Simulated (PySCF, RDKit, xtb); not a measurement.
# C2HFSi: a search for the lowest isomer, part 2 of 3

Task: start from the formula C2HFSi, draw up candidate structures, narrow them down in stages, and characterise the one that lies lowest at 298.15 K.

xtb, the unnamed code and PySCF; isolated molecules. Earlier steps stand in the parts before.

## 6. Ranking at PBE0-D3(BJ)/def2-SVP

| label | spin | r2SCAN-D4/def2-SVP (kcal/mol) | PBE0-D3(BJ)/def2-SVP, relaxed (kcal/mol) | time |
| --- | --- | --- | --- | --- |
| c425 | singlet | 0.0 | 0.0 | 18 s |
| c524a | singlet | 40.8 | 36.1 | 26 s |
| c026a | singlet | 43.4 | 42.9 | 25 s |

c425: Bond lengths: C1–C2 1.223 Å, C1–Si4 1.864 Å, F3–Si4 1.637 Å, C2–H5 1.077 Å. Angles: C2–C1–Si4 170.2°, C1–Si4–F3 98.9°, C1–C2–H5 179.4°.

c524a: Bond lengths: C1–C2 1.326 Å, C1–F3 1.325 Å, C2–Si4 1.686 Å, C1–H5 1.100 Å. Angles: C1–C2–Si4 178.0°, C2–C1–F3 124.0°, C2–C1–H5 125.5°, F3–C1–H5 110.5°.

c026a: Bond lengths: C1–C2 1.277 Å, C2–Si4 1.680 Å, F3–Si4 1.602 Å, Si4–H5 1.473 Å. Angles: C1–C2–Si4 172.4°, C2–Si4–F3 124.6°, C2–Si4–H5 129.1°, F3–Si4–H5 106.4°.

## 7. Are they minima? Harmonic frequencies

The lowest few go on as finalists. In this search the thermal terms come from GFN2-xTB at its own nearest minimum. The first, c425:

File start.xyz:

```xyz
5
c425
C      0.450956     0.592148     0.997357
C      1.561748     0.217952     1.345200
F     -1.584550     0.669380    -0.720137
Si    -1.248065     1.317176     0.745121
H      2.541229    -0.117007     1.642271
```

Started as:

```console
$ xtb start.xyz --gfn 2 --ohess tight
```

What it wrote, cut to the lines that bear on the results:

```text
[...]
         ::                     SUMMARY                     ::
         :::::::::::::::::::::::::::::::::::::::::::::::::::::
         :: total energy             -11.177656650249 Eh    ::
         :: gradient norm              0.000207633587 Eh/a0 ::
         :: HOMO-LUMO gap              2.644720947567 eV    ::
         ::.................................................::
         :: SCC energy               -11.331941042726 Eh    ::
         :: -> isotropic ES            0.018431839060 Eh    ::
         :: -> anisotropic ES         -0.000988844850 Eh    ::
         :: -> anisotropic XC         -0.000481331263 Eh    ::
         :: -> dispersion             -0.002467379091 Eh    ::
         :: repulsion energy           0.154284392477 Eh    ::
         :: add. restraining           0.000000000000 Eh    ::
         :: total charge               0.000000000000 e     ::
         :::::::::::::::::::::::::::::::::::::::::::::::::::::
[...]
          | TOTAL ENERGY              -11.177656650248 Eh   |
          | TOTAL ENTHALPY            -11.151527246593 Eh   |
          | TOTAL FREE ENERGY         -11.185545819451 Eh   |
          | GRADIENT NORM               0.000207651358 Eh/α |
[...]
```

## 8. Thermal terms of the finalists

As xtb prints them, at 298.15 K, with its own treatment of low modes:

| label | SMILES | spin | lowest mode (cm⁻¹) | zero-point (kcal/mol) | G − E (kcal/mol) |
| --- | --- | --- | --- | --- | --- |
| c425 | C#C[Si]F | singlet | 123 | 12.7 | -5.0 |
| c524a | FC=C=[Si] | singlet | 94 | 13.3 | -4.2 |
| c026a | [C]=C=[SiH]F | singlet | 148 | 11.3 | -6.2 |

## 9. The final energy

Single points at CCSD(T)/def2-SVP + MP2/def2-TZVPP - MP2/def2-SVP on the refined geometries decide the order.

c425, CCSD(T)/def2-SVP:

File job.py:

```python
# C#C[Si]F
from pyscf import gto, cc

system = gto.M(
    atom='''
C    0.450956   0.592148   0.997357
C    1.561748   0.217952   1.345200
F   -1.584550   0.669380  -0.720137
Si  -1.248065   1.317176   0.745121
H    2.541229  -0.117007   1.642271
''',
    max_memory=3720,
    basis='def2-svp',
    verbose=3,
    charge=0,
)

mf = system.RHF()
mf.max_cycle = 100
mf.conv_tol = 1e-09
mf.kernel()
if not mf.converged:
    mf = mf.newton().run(mf.mo_coeff, mf.mo_occ)

mycc = cc.CCSD(mf, frozen=8)
mycc.kernel()
e_t = mycc.ccsd_t()
etot = mycc.e_tot + e_t
print(f'total energy: {etot:.8f} hartree')
```

Started as:

```console
$ OMP_NUM_THREADS=2 python job.py
```

What it wrote:

```text
converged SCF energy = -464.410899180918
E(CCSD) = -464.9424061571062  E_corr = -0.5315069761884285
CCSD(T) correction = -0.0185876804692524
total energy: -464.96099384 hartree
```

Wall time 4.2 s (2 threads of Arm Neoverse V1, shared host); peak memory 0.23 GiB.

## 10. c425 at MP2/def2-TZVPP

File run.py:

```python
from pyscf import gto, mp

system = gto.M(
    atom='''
C      0.450956     0.592148     0.997357
C      1.561748     0.217952     1.345200
F     -1.584550     0.669380    -0.720137
Si    -1.248065     1.317176     0.745121
H      2.541229    -0.117007     1.642271
''',
    max_memory=3720,
    basis='def2-tzvpp',
    verbose=3,
)

myscf = system.RHF()
myscf.conv_tol = 1e-09
myscf.max_cycle = 100
myscf.kernel()
if not myscf.converged:
    myscf = myscf.newton().run(myscf.mo_coeff, myscf.mo_occ)

pt = mp.MP2(myscf, frozen=8).run()
energy = pt.e_tot
print(f'total energy: {energy:.8f} hartree')
```

Started as:

```console
$ OMP_NUM_THREADS=2 python run.py
```

What it wrote:

```text
converged SCF energy = -464.733970290372
E(RMP2) = -465.375875129322  E_corr = -0.641904838950042
E(SCS-RMP2) = -465.366777366705  E_corr = -0.632807076333247
total energy: -465.37587513 hartree
```

It took 5.1 s on 2 threads of Arm Neoverse V1, shared host; peak memory 0.73 GiB.

## 11. c524a at CCSD(T)/def2-SVP

File run.py:

```python
from pyscf import gto, cc

mol = gto.Mole()
mol.atom = [
    ('C', (-1.830413, 1.206489, -1.152909)),
    ('C', (-0.591583, 1.680236, -1.142842)),
    ('F', (-2.482030, 0.811566, -0.069191)),
    ('Si', (0.979674, 2.290415, -1.189634)),
    ('H', (-2.460055, 1.083531, -2.046707)),
]
mol.verbose = 3
mol.basis = 'def2-svp'
mol.charge = 0
mol.max_memory = 3720
mol.spin = 0
mol.build()

myscf = mol.RHF()
myscf.conv_tol = 1e-09
myscf.max_cycle = 100
myscf.kernel()
if not myscf.converged:
    myscf = myscf.newton().run(myscf.mo_coeff, myscf.mo_occ)

mycc = cc.CCSD(myscf, frozen=8)
mycc.kernel()
e_t = mycc.ccsd_t()
etot = mycc.e_tot + e_t
print(f'total energy: {etot:.8f} hartree')
```

Started as:

```console
$ OMP_NUM_THREADS=2 python run.py
```

What it wrote:

```text
converged SCF energy = -464.334049240639
E(CCSD) = -464.8708421846412  E_corr = -0.5367929440017769
CCSD(T) correction = -0.0215773090568775
total energy: -464.89241949 hartree
```

Run time: 4.2 s. Hardware: 2 threads of Arm Neoverse V1, shared host; peak memory 0.23 GiB.

## 12. Putting it together

Energies in kcal/mol from c425; G adds the thermal terms to the CCSD(T)/def2-SVP + MP2/def2-TZVPP - MP2/def2-SVP energy. The columns left of the relaxed level are at the tight-binding geometries.

| label | SMILES | spin | GFN2-xTB | HF/STO-3G | r2SCAN-D4/def2-SVP | PBE0-D3(BJ)/def2-SVP | HF/def2-SVP | MP2/def2-SVP | CCSD(T)/def2-SVP + MP2/def2-TZVPP - MP2/def2-SVP | G | share at equilibrium | T1 |
| --- | --- | --- | --- | --- | --- | --- | --- | --- | --- | --- | --- | --- |
| c425 | C#C[Si]F | singlet | 0.0 | 0.0 | 0.0 | 0.0 | 0.0 | 0.0 | 0.0 | 0.0 | 100.0 % | 0.016 |
| c026a | [C]=C=[SiH]F | singlet | 26.4 | 77.5 | 43.4 | 42.9 | 41.3 | 45.4 | 42.1 | 40.9 | < 0.1 % | 0.019 |
| c524a | FC=C=[Si] | singlet | 42.4 | 53.7 | 40.8 | 36.1 | 48.2 | 46.8 | 48.6 | 49.3 | < 0.1 % | 0.018 |

Lowest found: c425, `C#C[Si]F`, a singlet. Bond lengths: C1–C2 1.223 Å, C1–Si4 1.864 Å, F3–Si4 1.637 Å, C2–H5 1.077 Å. Angles: C2–C1–Si4 170.2°, C1–Si4–F3 98.9°, C1–C2–H5 179.4°.

```xyz
5

C     0.4510    0.5921    0.9974
C     1.5617    0.2180    1.3452
F    -1.5845    0.6694   -0.7201
Si   -1.2481    1.3172    0.7451
H     2.5412   -0.1170    1.6423
```

## 13. Density, orbitals and dipole (PBE0/def2-TZVPD)

File input.py:

```python
import pyscf.grad
from pyscf import gto, dft

molecule = gto.Mole()
molecule.atom = '''
C      0.450956     0.592148     0.997357
C      1.561748     0.217952     1.345200
F     -1.584550     0.669380    -0.720137
Si    -1.248065     1.317176     0.745121
H      2.541229    -0.117007     1.642271
'''
molecule.spin = 0
molecule.max_memory = 3720
molecule.basis = 'def2-tzvpd'
molecule.verbose = 3
molecule.charge = 0
molecule.build()

mf = dft.RKS(molecule)
mf.xc = 'pbe0'
mf = mf.density_fit(auxbasis='def2-universal-jkfit')
mf.max_cycle = 100
mf.grids.level = 3
mf.conv_tol = 1e-09
mf.kernel()
if not mf.converged:
    mf = mf.newton().run(mf.mo_coeff, mf.mo_occ)

etot = mf.e_tot
print('Final energy', etot)
grad = mf.Gradients().kernel()
dip = mf.dip_moment()
pop, q = mf.mulliken_pop()
```

Started as:

```console
$ OMP_NUM_THREADS=2 python input.py
```

What it wrote:

```text
converged SCF energy = -465.867443155546
Final energy -465.8674431555462
--------------- DFRKS gradients ---------------
         x                y                z
0 C    -0.0147014362     0.0051143524    -0.0043659902
1 C     0.0119056160    -0.0044575545     0.0029732756
2 F    -0.0028453800    -0.0052135266    -0.0121551817
3 Si    -0.0008668833     0.0067384659     0.0112718501
4 H     0.0064664949    -0.0020727808     0.0021990662
----------------------------------------------
Dipole moment(X, Y, Z, Debye):  1.48814, -0.06143,  1.25089
 ** Mulliken pop  **
pop of  0 C 1s            0.85641
pop of  0 C 2s            1.11434
pop of  0 C 3s            0.54164
pop of  0 C 4s            0.78705
pop of  0 C 5s            0.50818
pop of  0 C 6s           -0.04479
pop of  0 C 2px           0.50799
pop of  0 C 2py           0.37044
pop of  0 C 2pz           0.36523
pop of  0 C 3px           0.34821
pop of  0 C 3py           0.42507
pop of  0 C 3pz           0.40667
pop of  0 C 4px          -0.21564
pop of  0 C 4py           0.13825
pop of  0 C 4pz           0.19476
pop of  0 C 3dxy          0.00300
pop of  0 C 3dyz          0.00052
pop of  0 C 3dz^2         0.00158
pop of  0 C 3dxz          0.00313
pop of  0 C 3dx2-y2       0.00289
pop of  0 C 4dxy          0.00917
pop of  0 C 4dyz          0.00157
pop of  0 C 4dz^2         0.00666
pop of  0 C 4dxz          0.00854
pop of  0 C 4dx2-y2       0.00566
pop of  0 C 5dxy          0.00466
pop of  0 C 5dyz          0.00206
pop of  0 C 5dz^2        -0.00084
pop of  0 C 5dxz          0.00580
pop of  0 C 5dx2-y2      -0.00098
pop of  0 C 4f-3          0.00124
pop of  0 C 4f-2          0.00078
pop of  0 C 4f-1          0.00027
pop of  0 C 4f+0          0.00057
pop of  0 C 4f+1          0.00130
pop of  0 C 4f+2          0.00087
pop of  0 C 4f+3          0.00199
pop of  1 C 1s            0.85614
pop of  1 C 2s            1.11504
pop of  1 C 3s            0.57032
pop of  1 C 4s            0.46946
pop of  1 C 5s            0.25561
pop of  1 C 6s            0.00991
pop of  1 C 2px           0.50775
pop of  1 C 2py           0.36560
pop of  1 C 2pz           0.37833
pop of  1 C 3px           0.45035
pop of  1 C 3py           0.41549
pop of  1 C 3pz           0.41494
pop of  1 C 4px          -0.20856
pop of  1 C 4py           0.05857
pop of  1 C 4pz           0.12181
pop of  1 C 3dxy          0.00307
pop of  1 C 3dyz          0.00056
pop of  1 C 3dz^2         0.00145
pop of  1 C 3dxz          0.00298
pop of  1 C 3dx2-y2       0.00332
pop of  1 C 4dxy          0.00171
pop of  1 C 4dyz          0.00030
pop of  1 C 4dz^2         0.00033
pop of  1 C 4dxz         -0.00186
pop of  1 C 4dx2-y2      -0.00253
pop of  1 C 5dxy         -0.00609
pop of  1 C 5dyz         -0.00154
pop of  1 C 5dz^2        -0.00184
pop of  1 C 5dxz         -0.00523
pop of  1 C 5dx2-y2      -0.00645
pop of  1 C 4f-3          0.00138
pop of  1 C 4f-2          0.00076
pop of  1 C 4f-1          0.00023
pop of  1 C 4f+0          0.00059
pop of  1 C 4f+1          0.00133
pop of  1 C 4f+2          0.00098
pop of  1 C 4f+3          0.00170
pop of  2 F 1s            0.77375
pop of  2 F 2s            1.19660
pop of  2 F 3s            0.61033
pop of  2 F 4s            0.98813
pop of  2 F 5s            0.34141
pop of  2 F 6s           -0.01938
pop of  2 F 2px           0.78439
pop of  2 F 2py           0.75533
pop of  2 F 2pz           0.72324
pop of  2 F 3px           0.73993
pop of  2 F 3py           0.72193
pop of  2 F 3pz           0.70108
pop of  2 F 4px           0.34650
pop of  2 F 4py           0.33163
pop of  2 F 4pz           0.23597
pop of  2 F 5px           0.01314
pop of  2 F 5py           0.00929
pop of  2 F 5pz          -0.00598
pop of  2 F 3dxy          0.00002
pop of  2 F 3dyz          0.00012
pop of  2 F 3dz^2         0.00015
pop of  2 F 3dxz          0.00008
pop of  2 F 3dx2-y2       0.00002
pop of  2 F 4dxy          0.00047
pop of  2 F 4dyz          0.00227
pop of  2 F 4dz^2         0.00278
pop of  2 F 4dxz          0.00197
pop of  2 F 4dx2-y2       0.00052
pop of  2 F 5dxy          0.00037
pop of  2 F 5dyz          0.00169
pop of  2 F 5dz^2         0.00105
pop of  2 F 5dxz          0.00128
pop of  2 F 5dx2-y2       0.00104
pop of  2 F 4f-3          0.00000
pop of  2 F 4f-2          0.00002
pop of  2 F 4f-1          0.00006
pop of  2 F 4f+0          0.00006
pop of  2 F 4f+1          0.00004
pop of  2 F 4f+2          0.00002
pop of  2 F 4f+3          0.00000
pop of  3 Si 1s           2.00493
pop of  3 Si 2s           0.57988
pop of  3 Si 3s           1.38370
pop of  3 Si 4s           1.10714
pop of  3 Si 5s           0.79910
pop of  3 Si 6s           0.07183
pop of  3 Si 2px          1.37449
pop of  3 Si 2py          1.36620
pop of  3 Si 2pz          1.37038
pop of  3 Si 3px          0.56237
pop of  3 Si 3py          0.56847
pop of  3 Si 3pz          0.56565
pop of  3 Si 4px          0.17833
pop of  3 Si 4py          0.14033
pop of  3 Si 4pz          0.16365
pop of  3 Si 5px          0.38617
pop of  3 Si 5py          0.25866
pop of  3 Si 5pz          0.26875
pop of  3 Si 6px          0.12740
pop of  3 Si 6py          0.08799
pop of  3 Si 6pz          0.06222
pop of  3 Si 3dxy         0.02024
pop of  3 Si 3dyz         0.03031
pop of  3 Si 3dz^2        0.04356
pop of  3 Si 3dxz         0.02806
pop of  3 Si 3dx2-y2      0.02177
pop of  3 Si 4dxy         0.02587
pop of  3 Si 4dyz         0.02265
pop of  3 Si 4dz^2        0.03009
pop of  3 Si 4dxz         0.04522
pop of  3 Si 4dx2-y2      0.03176
pop of  3 Si 5dxy         0.00319
pop of  3 Si 5dyz         0.00088
pop of  3 Si 5dz^2        0.00059
pop of  3 Si 5dxz         0.00180
pop of  3 Si 5dx2-y2      0.00202
pop of  3 Si 4f-3         0.00486
pop of  3 Si 4f-2         0.00744
pop of  3 Si 4f-1         0.00975
pop of  3 Si 4f+0         0.01419
pop of  3 Si 4f+1         0.01271
pop of  3 Si 4f+2         0.00629
pop of  3 Si 4f+3         0.00431
pop of  4 H 1s            0.25610
pop of  4 H 2s            0.44870
pop of  4 H 3s            0.06656
pop of  4 H 2px           0.01324
pop of  4 H 2py           0.00484
pop of  4 H 2pz           0.00488
pop of  4 H 3px          -0.00699
pop of  4 H 3py           0.00619
pop of  4 H 3pz           0.00979
 ** Mulliken atomic charges  **
charge of    0C =     -0.36424
charge of    1C =      0.22411
charge of    2F =     -0.26133
charge of    3Si =      0.20478
charge of    4H =      0.19668
```

Wall time 12 s (2 threads of Arm Neoverse V1, shared host); peak memory 1.4 GiB.

## 14. Electronic excitations (TD-PBE0/def2-SVPD)

An in-house driver calls PySCF's response routines at TD-PBE0/def2-SVPD; it has no typed input.

What it wrote:

```text
coarse grid: 5504 points
cycle   1  E = -465.4324642930  dE =  2.623e-01  |g| = 5.696e-01  |ddm| = 4.699e+00
cycle   2  E = -465.3203233830  dE =  1.121e-01  |g| = 9.839e-01  |ddm| = 1.698e+00
cycle   3  E = -465.4997513208  dE = -1.794e-01  |g| = 1.044e-01  |ddm| = 8.034e-01
cycle   4  E = -465.5022715419  dE = -2.520e-03  |g| = 3.391e-02  |ddm| = 1.671e-01
cycle   5  E = -465.5025025715  dE = -2.310e-04  |g| = 2.209e-02  |ddm| = 6.558e-02
cycle   6  E = -465.5026272215  dE = -1.247e-04  |g| = 3.056e-03  |ddm| = 2.704e-02
cycle   7  E = -465.5026297735  dE = -2.552e-06  |g| = 2.260e-04  |ddm| = 6.565e-03
final grid: 51320 points
cycle   8  E = -465.5636853363  dE = -7.778e-06  |g| = 2.762e-03  |ddm| = 3.536e-02
cycle   9  E = -465.5636844561  dE =  8.802e-07  |g| = 3.255e-03  |ddm| = 8.833e-03
cycle  10  E = -465.5636877160  dE = -3.260e-06  |g| = 6.315e-04  |ddm| = 4.789e-03
cycle  11  E = -465.5636878074  dE = -9.136e-08  |g| = 1.793e-04  |ddm| = 7.709e-04
cycle  12  E = -465.5636878143  dE = -6.933e-09  |g| = 7.361e-05  |ddm| = 3.043e-04
cycle  13  E = -465.5636878154  dE = -1.042e-09  |g| = 1.602e-05  |ddm| = 8.003e-05
cycle  14  E = -465.5636878154  dE = -6.344e-11  |g| = 1.434e-06  |ddm| = 3.012e-05
converged SCF energy = -465.5636878154

Static polarisability (au): isotropic 51.818, principal 40.192 40.520 74.742

Singlet excitations
state   eV       nm        f      main configurations
  1   3.4667    357.6   0.03427   H->L 0.98
  2   4.3514    284.9   0.00250   H-1->L 0.98
  3   4.9729    249.3   0.01967   H-2->L 0.76, H->L+1 0.16
  4   5.6912    217.9   0.19402   H->L+1 0.80, H-2->L 0.11
  5   6.2514    198.3   0.00059   H-2->L+1 0.96
  6   7.1116    174.3   0.19108   H-1->L+1 0.63, H-2->L+2 0.22, H-2->L 0.10
  7   7.1494    173.4   0.04669   H->L+2 0.87
  8   7.3837    167.9   0.01335   H->L+3 0.95

Triplet excitations (Tamm-Dancoff, eV): 1.9586 3.8244 4.0412
```

It took 3.3 s on 2 threads of Arm Neoverse V1, shared host; peak memory 0.34 GiB.

The roots found:

| excited state | energy (eV) | strength |
| --- | --- | --- |
| 1 | 3.467 | 0.0343 |
| 2 | 4.351 | 0.0025 |
| 3 | 4.973 | 0.0197 |
| 4 | 5.691 | 0.1940 |
| 5 | 6.251 | 0.0006 |
| 6 | 7.112 | 0.1911 |
| 7 | 7.149 | 0.0467 |
| 8 | 7.384 | 0.0134 |

## 15. NMR shieldings (GIAO PBE0/pcSseg-1)

An in-house driver calls PySCF's response routines at GIAO PBE0/pcSseg-1; it has no typed input.

What it wrote:

```text
coarse grid: 5504 points
cycle   1  E = -465.6468958136  dE =  2.910e-01  |g| = 6.236e-01  |ddm| = 2.247e+00
cycle   2  E = -465.5284540387  dE =  1.184e-01  |g| = 1.062e+00  |ddm| = 1.141e+00
cycle   3  E = -465.7204693723  dE = -1.920e-01  |g| = 1.111e-01  |ddm| = 6.706e-01
cycle   4  E = -465.7231518947  dE = -2.683e-03  |g| = 3.441e-02  |ddm| = 1.394e-01
cycle   5  E = -465.7233913267  dE = -2.394e-04  |g| = 2.003e-02  |ddm| = 4.778e-02
cycle   6  E = -465.7234919864  dE = -1.007e-04  |g| = 3.535e-03  |ddm| = 1.435e-02
cycle   7  E = -465.7234951416  dE = -3.155e-06  |g| = 3.050e-04  |ddm| = 3.601e-03
final grid: 51320 points
cycle   8  E = -465.7534878305  dE = -1.106e-05  |g| = 3.071e-03  |ddm| = 1.832e-02
cycle   9  E = -465.7534869616  dE =  8.689e-07  |g| = 3.419e-03  |ddm| = 6.999e-03
cycle  10  E = -465.7534903151  dE = -3.353e-06  |g| = 8.924e-04  |ddm| = 3.938e-03
cycle  11  E = -465.7534904884  dE = -1.733e-07  |g| = 3.503e-04  |ddm| = 8.047e-04
cycle  12  E = -465.7534905181  dE = -2.961e-08  |g| = 5.624e-05  |ddm| = 2.538e-04
cycle  13  E = -465.7534905184  dE = -3.846e-10  |g| = 2.634e-05  |ddm| = 4.625e-05
converged SCF energy = -465.7534905184

GIAO shielding tensors (ppm)
atom      isotropic    diamagn.    paramagn.     s11        s22        s33       span
  0 C       77.173     261.295    -184.122    -35.263    -21.177    287.959    323.222
  1 C       78.823     261.477    -182.654     16.207     18.252    202.009    185.802
  2 F       87.222     471.923    -384.701   -311.983    145.388    428.261    740.244
  3 Si      97.539     874.697    -777.158   -424.148    260.811    455.954    880.101
  4 H       27.902      31.758      -3.856     24.121     24.336     35.249     11.128
```

It took 2.3 s on 2 threads of Arm Neoverse V1, shared host; peak memory 0.3 GiB.

Isotropic shieldings, averaged over atoms that the bond graph makes equivalent (absolute, not shifts):

| atoms | shielding (ppm) |
| --- | --- |
| C1 | 77.2 |
| C2 | 78.8 |
| F3 | 87.2 |
| Si4 | 97.5 |
| H5 | 27.90 |

[end of part 2 of 3]
